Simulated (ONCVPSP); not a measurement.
# Pseudopotential generation for tungsten: ONCV, PBE

Do these settings give a usable potential? It is generated, then checked for transferability, scattering, ghosts and hardness.

Program: ONCVPSP 4.0.1.1 (patched build). Reference atom: PBE, scalar-relativistic, spherical and spin-unpolarised. All values are calculated.

### Step 1. Settings

The settings as typed:

```
element                 : tungsten (W, Z = 74)
type                    : optimised norm-conserving Vanderbilt (ONCV)
frozen core             : [Kr] 4d10
valence charge          : 28
reference configuration : 4f14 5s2 5p6 5d4 6s1 (charge +1)
partial waves           : 5s+6s: rc 1.90 bohr, ncon 5, nbas 9, qcut 6.8 1/bohr, 2 projectors; 5p: rc 1.90 bohr, ncon 3, nbas 8, qcut 6.6 1/bohr, 2 projectors, debl 1.6 Ha; 5d: rc 1.90 bohr, ncon 5, nbas 8, qcut 5.2 1/bohr, 2 projectors, debl 3.1 Ha; 4f: rc 0.95 bohr, ncon 3, nbas 8, qcut 15.8 1/bohr, 2 projectors, debl 2.7 Ha
local potential         : polynomial inside 0.95 bohr (lpopt 5, dvloc0 0 Ha)
core correction         : Teter function, fcfact 4, rcfact 1.25
```

### Step 2. Generation

File W.dat:

```
# ATOM AND REFERENCE CONFIGURATION
# atsym  z   nc   nv     iexc    psfile
  W 74.00    9    5        4      upf
#
#   n    l    f
    1    0    2.00
    2    0    2.00
    2    1    6.00
    3    0    2.00
    3    1    6.00
    3    2   10.00
    4    0    2.00
    4    1    6.00
    4    2   10.00
    4    3   14.00
    5    0    2.00
    5    1    6.00
    5    2    4.00
    6    0    1.00
#
# PSEUDOPOTENTIAL AND OPTIMIZATION
# lmax
    3
#
#   l,   rc,      ep,       ncon, nbas, qcut
    0    1.90    0.00    5    9    6.80
    1    1.90    0.00    3    8    6.60
    2    1.90    0.00    5    8    5.20
    3    0.95    0.00    3    8   15.80
#
# LOCAL POTENTIAL
# lloc, lpopt,  rc(5),   dvloc0
    4    5    0.95    0.00
#
# VANDERBILT-KLEINMAN-BYLANDER PROJECTORs
# l, nproj, debl
    0    2    2.50
    1    2    1.60
    2    2    3.10
    3    2    2.70
#
# MODEL CORE CHARGE
# icmod, fcfact, rcfact
    3    4.00    1.25
#
# LOG DERIVATIVE ANALYSIS
# epsh1, epsh2, depsh
   -5.00    5.00    0.04
#
# OUTPUT GRID
# rlmax, drl
    6.00    0.01
#
# TEST CONFIGURATIONS
# ncnf
    4
# nvcnf
#   n    l    f
    5
    4    3   14.00
    5    0    2.00
    5    1    6.00
    5    2    4.00
    6    0    2.00
#
    5
    4    3   14.00
    5    0    2.00
    5    1    6.00
    5    2    4.00
    6    0    0.00
#
    5
    4    3   14.00
    5    0    2.00
    5    1    6.00
    5    2    3.00
    6    0    0.00
#
    5
    4    3   14.00
    5    0    2.00
    5    1    6.00
    5    2    4.50
    6    0    1.50
#
```

The run is started by

```
$ oncvpsp.x < W.dat > W.out
```

The output, W.out (without the consistency checks and plot data):

```text
ONCVPSP  (Optimized Norm-Conservinng Vanderbilt PSeudopotential)
scalar-relativistic version 4.0.1.1, modified

#   n    l    f        energy (Ha)
    1    0    2.00    -2.5542934E+03
    2    0    2.00    -4.4108744E+02
    2    1    6.00    -3.8574369E+02
    3    0    2.00    -1.0179738E+02
    3    1    6.00    -8.5410919E+01
    3    2   10.00    -6.6577393E+01
    4    0    2.00    -2.1219298E+01
    4    1    6.00    -1.5845317E+01
    4    2   10.00    -9.0372292E+00
    4    3   14.00    -1.4953418E+00
    5    0    2.00    -3.1811419E+00
    5    1    6.00    -1.8637953E+00
    5    2    4.00    -4.3098130E-01
    6    0    1.00    -4.4766545E-01

Reference configufation results
  iterations    29
  all-electron total energy (Ha)   -1.61421869D+04

Begin loop to  construct optimized pseudo wave functions
and semi-local pseudopoentials for all angular momenta

Calculating optimized projector #   1

 for l=   0

    Fraction of norm inside rc  0.977577
    Optimizing pswf for qcut=   6.81 a_B^-1,  ecut=  23.19 Ha
    Residual kinetic energy error=  1.58D-05 Ha

    Energy error per electron        Cutoff
         Ha          eV             Ha
         0.01000     0.27211       13.23
         0.00100     0.02721       17.56
         0.00010     0.00272       20.62
         0.00001     0.00027       29.47

Calculating optimized projector #   2

 for l=   0

    Fraction of norm inside rc  0.116712
    Optimizing pswf for qcut=   6.81 a_B^-1,  ecut=  23.19 Ha
    Residual kinetic energy error=  1.57D-05 Ha

    Energy error per electron        Cutoff
         Ha          eV             Ha
         0.01000     0.27211       10.96
         0.00100     0.02721       16.65
         0.00010     0.00272       20.44
         0.00001     0.00027       24.54

WARNING wellstate: negative energy specified for n= 6 l=  1
WARNING scattering state with energy  0.25000000
WARNING will be used for the first projector

   Wellstate for l =  1  n =  7
     eigenvalue =   0.2500
     asymptotic potential =   0.7500
     half-point radius =  6.6536

Calculating optimized projector #   1

 for l=   1

    Fraction of norm inside rc  0.921239
    Optimizing pswf for qcut=   6.59 a_B^-1,  ecut=  21.72 Ha
    Residual kinetic energy error=  4.38D-07 Ha

    Energy error per electron        Cutoff
         Ha          eV             Ha
         0.01000     0.27211        9.08
         0.00100     0.02721       11.61
         0.00010     0.00272       13.59
         0.00001     0.00027       15.58

Calculating optimized projector #   2

 for l=   1

    Fraction of norm inside rc  0.046957
    Optimizing pswf for qcut=   6.59 a_B^-1,  ecut=  21.72 Ha
    Residual kinetic energy error=  1.31D-06 Ha

    Energy error per electron        Cutoff
         Ha          eV             Ha
         0.01000     0.27211        6.90
         0.00100     0.02721        9.51
         0.00010     0.00272       11.61
         0.00001     0.00027       16.74

   Wellstate for l =  2  n =  7
     eigenvalue =   2.6690
     asymptotic potential =   3.1690
     half-point radius =  3.2591

Calculating optimized projector #   1

 for l=   2

    Fraction of norm inside rc  0.550114
    Optimizing pswf for qcut=   5.21 a_B^-1,  ecut=  13.55 Ha
    Residual kinetic energy error=  1.23D-03 Ha

    Energy error per electron        Cutoff
         Ha          eV             Ha
         0.01000     0.27211       10.53
         0.00100     0.02721       13.92
         0.00010     0.00272       28.35
         0.00001     0.00027       52.44

Calculating optimized projector #   2

 for l=   2

    Fraction of norm inside rc  0.119460
    Optimizing pswf for qcut=   5.21 a_B^-1,  ecut=  13.55 Ha
    Residual kinetic energy error=  5.12D-03 Ha

    Energy error per electron        Cutoff
         Ha          eV             Ha
         0.01000     0.27211       12.35
         0.00100     0.02721       16.38
         0.00010     0.00272       27.58
         0.00001     0.00027       46.93

   Wellstate for l =  3  n =  5
     eigenvalue =   1.2047
     asymptotic potential =   1.7047
     half-point radius =  2.4490

Calculating optimized projector #   1

 for l=   3

    Fraction of norm inside rc  0.877541
    Optimizing pswf for qcut=  15.79 a_B^-1,  ecut= 124.58 Ha
    Residual kinetic energy error=  3.90D-04 Ha

    Energy error per electron        Cutoff
         Ha          eV             Ha
         0.01000     0.27211      106.42
         0.00100     0.02721      118.73
         0.00010     0.00272      319.30

Calculating optimized projector #   2

 for l=   3

    Fraction of norm inside rc  0.040862
    Optimizing pswf for qcut=  15.79 a_B^-1,  ecut= 124.58 Ha
    Residual kinetic energy error=  1.38D-04 Ha

    Energy error per electron        Cutoff
         Ha          eV             Ha
         0.01000     0.27211       97.02
         0.00100     0.02721      113.43
         0.00010     0.00272      127.42
         0.00001     0.00027      291.99

Construct Vanderbilt / Kleinmman-Bylander projectors

B matrix Hermiticity error, ll=   0
   1   2    3.9425E-04

  Orthonormal projector coefficients  1.8066E+01  2.0042E+00

B matrix Hermiticity error, ll=   1
   1   2   -1.9397E-04

  Orthonormal projector coefficients  1.1855E+01  1.0396E+00

B matrix Hermiticity error, ll=   2
   1   2   -2.8625E-04

  Orthonormal projector coefficients  9.4162E+00  1.0746E+00

B matrix Hermiticity error, ll=   3
   1   2    7.4803E-04

  Orthonormal projector coefficients -2.7817E+01 -9.6585E+00

Model core correction analysis
  based on d2Exc/dn_idn_j

d2excae - all-electron derivatives

   -2.513605D-02   -1.147364D-02   -8.013189D-03   -2.853116D-03
   -1.044398D-03
   -1.147349D-02   -2.853671D-02   -2.483232D-02   -1.120979D-02
   -1.955382D-03
   -8.013093D-03   -2.483233D-02   -2.496247D-02   -1.519090D-02
   -3.264245D-03
   -2.853078D-03   -1.120973D-02   -1.519081D-02   -1.979264D-02
   -1.570508D-02
   -1.044346D-03   -1.955034D-03   -3.263184D-03   -1.570287D-02
   -3.087875D-02

d2excps - pseudofunction derivatives with no core correction

   -4.463582D-02   -1.918247D-02   -1.235784D-02   -3.106042D-03
   -1.815587D-03
   -1.918256D-02   -2.595601D-02   -2.372689D-02   -1.138006D-02
   -1.792615D-03
   -1.235782D-02   -2.372689D-02   -2.414390D-02   -1.527675D-02
   -3.269668D-03
   -3.106009D-03   -1.137999D-02   -1.527663D-02   -2.010675D-02
   -1.571564D-02
   -1.815556D-03   -1.792268D-03   -3.268606D-03   -1.571344D-02
   -3.086954D-02

rms 2nd derivative error    4.682588E-03

rmatch, rhocmatch    0.5594  113.9738

Teter function model core charge with specified parameters

d2excps - pseudofunction derivatives with core correction

   -3.382884D-02   -1.629308D-02   -1.120611D-02   -3.039166D-03
   -1.480596D-03
   -1.629302D-02   -2.520163D-02   -2.321600D-02   -1.132346D-02
   -1.709000D-03
   -1.120607D-02   -2.321596D-02   -2.385996D-02   -1.524044D-02
   -3.215410D-03
   -3.039133D-03   -1.132338D-02   -1.524031D-02   -2.010123D-02
   -1.570993D-02
   -1.480552D-03   -1.708640D-03   -3.214347D-03   -1.570773D-02
   -3.086004D-02

rms 2nd derivative error    2.535154E-03

Pseudoatom total energy -361.350769

Diagnostic tests using Vanderbilt-Kleinman-Bylander pseudopotentials
  1 or more projectors used as specified by nproj input data

   l    rcore       rmatch      e in        delta e   norm test  slope test

   0   1.9067855   1.9646796  -3.1811419  -0.0000040   1.0001213   1.0001020
   0   1.9067855   1.9646796  -0.4476654   0.0000030   1.0000279   1.0000178

   1   1.9067855   1.9646796  -1.8637953   0.0000058   1.0001522   1.0001577
   1   1.9067855   1.9646796   0.2500000   0.0000529   1.0002612   1.0002612

   2   1.9067855   1.9646796  -0.4309813   0.0000007   1.0000547   1.0000638
   2   1.9067855   1.9646796   2.6690187   0.0000701   1.0002941   1.0002941

   3   0.9526559   0.9815806  -1.4953418  -0.0002885   1.0004187   1.0003460
   3   0.9526559   0.9815806   1.2046582   0.0000621   1.0008983   1.0008983

 Testing for bound ghosts
   n   l    E NL Schr. Eq   E Basis Diag.   E Cutoff

   1   0       -3.181146       -3.181144     96.73
       0                       -2.113285     96.73  WARNING - GHOST(-)
   2   0       -0.447662       -0.431787     96.73

   2   1       -1.863789       -1.863794     83.70

   3   2       -0.430981       -0.428423     94.64

   4   3       -1.495630       -1.494445    429.02

 Testing for highly-localized positive-energy ghosts
       l    <radius>/rc     E Basis Diag.   E Cutoff

       1        0.787950        4.620011     83.70  WARNING - GHOST(+)

Test configuration 0

   n   l     f        eae           eps        diff
   1   0  2.0000-2554.29339267
   2   0  2.0000 -441.08744223
   2   1  6.0000 -385.74369191
   3   0  2.0000 -101.79738334
   3   1  6.0000  -85.41091876
   3   2 10.0000  -66.57739252
   4   0  2.0000  -21.21929772
   4   1  6.0000  -15.84531711
   4   2 10.0000   -9.03722917
   4   3 14.0000   -1.49534176   -1.49563029   -2.89D-04
   5   0  2.0000   -3.18114191   -3.18114590   -3.99D-06
   5   1  6.0000   -1.86379527   -1.86378949    5.78D-06
   5   2  4.0000   -0.43098130   -0.43098062    6.80D-07
   6   0  1.0000   -0.44766545   -0.44766248    2.96D-06

    Total energies and differences
      AE_ref= -1.61421869D+04  AE_tst= -1.61421869D+04  dif=  0.00D+00
      PS_ref= -3.61350769D+02  PS_tst= -3.61350769D+02  dif= -1.43D-10
      PSP excitation error=  1.43D-10

Test configuration 1

   n   l     f        eae           eps        diff
   1   0  2.0000-2554.01648257
   2   0  2.0000 -440.81249975
   2   1  6.0000 -385.46869021
   3   0  2.0000 -101.52222840
   3   1  6.0000  -85.13576036
   3   2 10.0000  -66.30236720
   4   0  2.0000  -20.94403960
   4   1  6.0000  -15.57010256
   4   2 10.0000   -8.76214472
   4   3 14.0000   -1.22032709   -1.21866126    1.67D-03
   5   0  2.0000   -2.90589091   -2.90519948    6.91D-04
   5   1  6.0000   -1.58764932   -1.58749201    1.57D-04
   5   2  4.0000   -0.16464925   -0.16473329   -8.40D-05
   6   0  2.0000   -0.20995059   -0.20988510    6.55D-05

    Total energies and differences
      AE_ref= -1.61421869D+04  AE_tst= -1.61425134D+04  dif= -3.26D-01
      PS_ref= -3.61350769D+02  PS_tst= -3.61677312D+02  dif= -3.27D-01
      PSP excitation error=  8.06D-05

Test configuration 2

   n   l     f        eae           eps        diff
   1   0  2.0000-2554.61257383
   2   0  2.0000 -441.40399517
   2   1  6.0000 -386.06033646
   3   0  2.0000 -102.11383988
   3   1  6.0000  -85.72738216
   3   2 10.0000  -66.89373317
   4   0  2.0000  -21.53583630
   4   1  6.0000  -16.16181158
   4   2 10.0000   -9.35356450
   4   3 14.0000   -1.81143461   -1.81415914   -2.72D-03
   5   0  2.0000   -3.49679521   -3.49766459   -8.69D-04
   5   1  6.0000   -2.17922323   -2.17941974   -1.97D-04
   5   2  4.0000   -0.73062511   -0.73051760    1.08D-04

    Total energies and differences
      AE_ref= -1.61421869D+04  AE_tst= -1.61416107D+04  dif=  5.76D-01
      PS_ref= -3.61350769D+02  PS_tst= -3.60774299D+02  dif=  5.76D-01
      PSP excitation error= -2.46D-04

Test configuration 3

   n   l     f        eae           eps        diff
   1   0  2.0000-2555.09139038
   2   0  2.0000 -441.88462466
   2   1  6.0000 -386.54100199
   3   0  2.0000 -102.59157382
   3   1  6.0000  -86.20512918
   3   2 10.0000  -67.37199265
   4   0  2.0000  -22.01305344
   4   1  6.0000  -16.63916079
   4   2 10.0000   -9.83111873
   4   3 14.0000   -2.28795387   -2.28770751    2.46D-04
   5   0  2.0000   -3.96754052   -3.96725539    2.85D-04
   5   1  6.0000   -2.63955155   -2.63949357    5.80D-05
   5   2  3.0000   -1.14320517   -1.14311674    8.84D-05

    Total energies and differences
      AE_ref= -1.61421869D+04  AE_tst= -1.61406779D+04  dif=  1.51D+00
      PS_ref= -3.61350769D+02  PS_tst= -3.59841479D+02  dif=  1.51D+00
      PSP excitation error= -2.87D-04

Test configuration 4

   n   l     f        eae           eps        diff
   1   0  2.0000-2553.97984504
   2   0  2.0000 -440.77405068
   2   1  6.0000 -385.43029219
   3   0  2.0000 -101.48426060
   3   1  6.0000  -85.09779418
   3   2 10.0000  -66.26423590
   4   0  2.0000  -20.90610636
   4   1  6.0000  -15.53210212
   4   2 10.0000   -8.72399297
   4   3 14.0000   -1.18222121   -1.18241703   -1.96D-04
   5   0  2.0000   -2.86852203   -2.86855782   -3.58D-05
   5   1  6.0000   -1.55298896   -1.55300665   -1.77D-05
   5   2  4.5000   -0.14201051   -0.14201113   -6.20D-07
   6   0  1.5000   -0.19894580   -0.19894120    4.60D-06

    Total energies and differences
      AE_ref= -1.61421869D+04  AE_tst= -1.61424878D+04  dif= -3.01D-01
      PS_ref= -3.61350769D+02  PS_tst= -3.61651732D+02  dif= -3.01D-01
      PSP excitation error=  4.14D-05
```

It took 7.3 s on 1 thread of Neoverse-V1, shared host.

The projector energies used in the p channel were -1.864, 0.250 Ha; the program set a typed value aside.

Partial waves on a coarse radial grid (AE all-electron, PS pseudo):

```
r (bohr)   4f AE   4f PS
   0.095  0.1502  0.0095
   0.190  0.6569  0.1261
   0.285  1.0906  0.4736
   0.380  1.2836  0.9870
   0.475  1.2895  1.4067
   0.570  1.1958  1.5144
   0.665  1.0626  1.3286
   0.760  0.9221  1.0401
   0.855  0.7892  0.8088
   0.950  0.6700  0.6697
   1.045  0.5658  0.5656
   1.140  0.4763  0.4761
   1.235  0.4002  0.4000
   1.330  0.3358  0.3357
   1.425  0.2817  0.2816
   1.520  0.2363  0.2362
   1.615  0.1983  0.1982
   1.710  0.1665  0.1664
   1.805  0.1399  0.1398
   1.900  0.1176  0.1176
   1.995  0.0990  0.0990
   2.090  0.0834  0.0834
   2.185  0.0703  0.0703
   2.280  0.0593  0.0593
   2.375  0.0501  0.0501
   2.470  0.0423  0.0423
```

Densities times 4π (e/bohr³); a dash where the program caps the true core:

```csv
r (bohr),pseudo valence,true core,model core
0.095,3.675,–,430
0.285,44.34,567.1,267.3
0.475,131.4,209.5,98.36
0.665,66.48,45.78,18.75
0.855,22.96,7.443,1.234
1.045,12.68,1.148,0.0002222
1.235,7.51,0.1782,0.006188
1.425,4.36,0.02829,6.725e-05
1.615,2.497,0.004588,0.0002414
1.805,1.456,0.0007606,1.966e-05
1.995,0.8861,0.0001286,1.776e-05
2.185,0.5668,2.205e-05,0
2.375,0.3786,3.847e-06,0
```

### Step 3. The configuration tests of the same run

Excitation and ionisation energies from 4f14 5s2 5p6 5d4 6s1, with the error of the potential.

| valence configuration | charge | ΔE all-electron (eV) | error AE − PS (meV) |
| --- | --- | --- | --- |
| 4f14 5s2 5p6 5d4 6s2 | 0 | -8.883 | +2.2 |
| 4f14 5s2 5p6 5d4 6s0 | +2 | 15.680 | -6.7 |
| 4f14 5s2 5p6 5d3 6s0 | +3 | 41.062 | -7.8 |
| 4f14 5s2 5p6 5d4.5 6s1.5 | 0 | -8.188 | +1.1 |

### Step 4. Logarithmic derivatives

Taken from the files of the generation run. The phase is arctan(r·R′/R) of the radial function R, unwrapped, with energies in Ha. A pole is an energy at which the radial function vanishes at the test radius. The pseudo phase is shifted by a multiple of π to meet the all-electron one at the reference energy. Levels narrower than the energy grid can be missing from the poles. The last column is the largest difference on the grid between −0.5 and +0.5 Ha.

| channel | radius (bohr) | reference (Ha) | poles AE | poles PS | window around the reference with phases within 0.05 rad (Ha) | largest difference near zero (rad) |
| --- | --- | --- | --- | --- | --- | --- |
| s | 1.93 | -0.45 | -3.00, 3.92 | -3.00, -2.08, 3.92 | above -2.1 | 0.001 |
| p | 1.93 | -1.86 | -1.45 | -1.45, 4.33 | below 4.2 | 0.000 |
| d | 1.93 | -0.43 | 0.71 | 0.71 | the whole range | 0.000 |
| f | 0.96 | -1.50 | -0.27 | -0.27 | the whole range | 0.000 |

Phases (rad) along the scan:

```csv
E (Ha),s AE,s PS,f AE,f PS
-4.96,1.302,4.444,0.982,0.983
-4.48,1.255,4.397,0.898,0.899
-4.00,1.153,4.294,0.773,0.773
-3.52,0.502,3.643,0.572,0.572
-3.04,-1.539,1.603,0.228,0.227
-2.56,-1.739,1.402,-0.299,-0.299
-2.08,-1.835,-1.831,-0.822,-0.822
-1.60,-1.931,-1.931,-1.163,-1.163
-1.12,-2.068,-2.068,-1.366,-1.366
-0.64,-2.322,-2.322,-1.497,-1.497
-0.16,-2.885,-2.885,-1.590,-1.590
0.32,-3.709,-3.709,-1.663,-1.663
0.80,-4.180,-4.179,-1.725,-1.725
1.28,-4.392,-4.391,-1.781,-1.781
1.76,-4.505,-4.505,-1.836,-1.836
2.24,-4.576,-4.576,-1.892,-1.892
2.72,-4.627,-4.626,-1.953,-1.953
3.20,-4.665,-4.665,-2.022,-2.021
3.68,-4.697,-4.698,-2.103,-2.102
4.16,-4.726,-4.727,-2.203,-2.201
4.64,-4.755,-4.756,-2.329,-2.325
```

### Step 5. Plane-wave cutoff and ghosts

Read off the output, the cutoffs (Ha) at which the residual kinetic energy of the hardest occupied pseudo-wave falls to 1 and 0.1 mHa per electron: 119 Ha and 319 Ha.

The program's own ghost test: GHOST(-) flagged for s at -57.5 eV; GHOST(+) flagged for p at 125.7 eV.

Cutoff (Ha) at which the first wave of each channel reaches a given error (Ha per electron):

```csv
error,s,p,d,f
1.0e-02,13.2,9.1,10.5,106.4
3.2e-03,15.6,10.4,12.2,113.2
1.0e-03,17.6,11.6,13.9,118.7
3.2e-04,19.1,12.7,18.6,128.1
1.0e-04,20.6,13.6,28.4,319.3
3.2e-05,22.7,14.5,46.5,442.0
```

### Step 6. Results

```
                                                quantity                               value
  cutoffs for 1 and 0.1 mHa per electron, occupied waves                   119 Ha and 319 Ha
                                            bound ghosts                      s at -57.51 eV
                                          GHOST(+) flags                         p at 126 eV
                            largest test error (AE − PS)  -7.8 meV, for 4f14 5s2 5p6 5d3 6s0
largest phase difference near zero energy, channels read                           0.001 rad
 rms error of d²Exc/dn², without and with the model core                   4.68 and 2.54 mHa
                 projector energies reset by the program                 p: -1.864, 0.250 Ha
```

In words: It has a bound ghost (s), a state that the atom doesn't have, and that rules the file out. The worst unpolarised test, 4f14 5s2 5p6 5d3 6s0, is off by 7.8 meV on 41.1 eV; by total energies transferability rates as good. Atomic tests can pass in spite of a ghost, since they solve only for the levels asked. The potential is very hard: the looser tolerance needs 119 Ha. The tighter tolerance needs 319 Ha, and converged work needs a cutoff nearer that. At the looser tolerance the 4f wave is the slowest; 5s needs 18 Ha. Near zero energy the phases of the channels with partial waves agree within 0.001 rad. The pseudo curves have a pole with no partner nearby in the atom's: s at -2.08 Ha. The program also flags highly localised states, GHOST(+) (p). All of this concerns the isolated atom, not yet a solid.
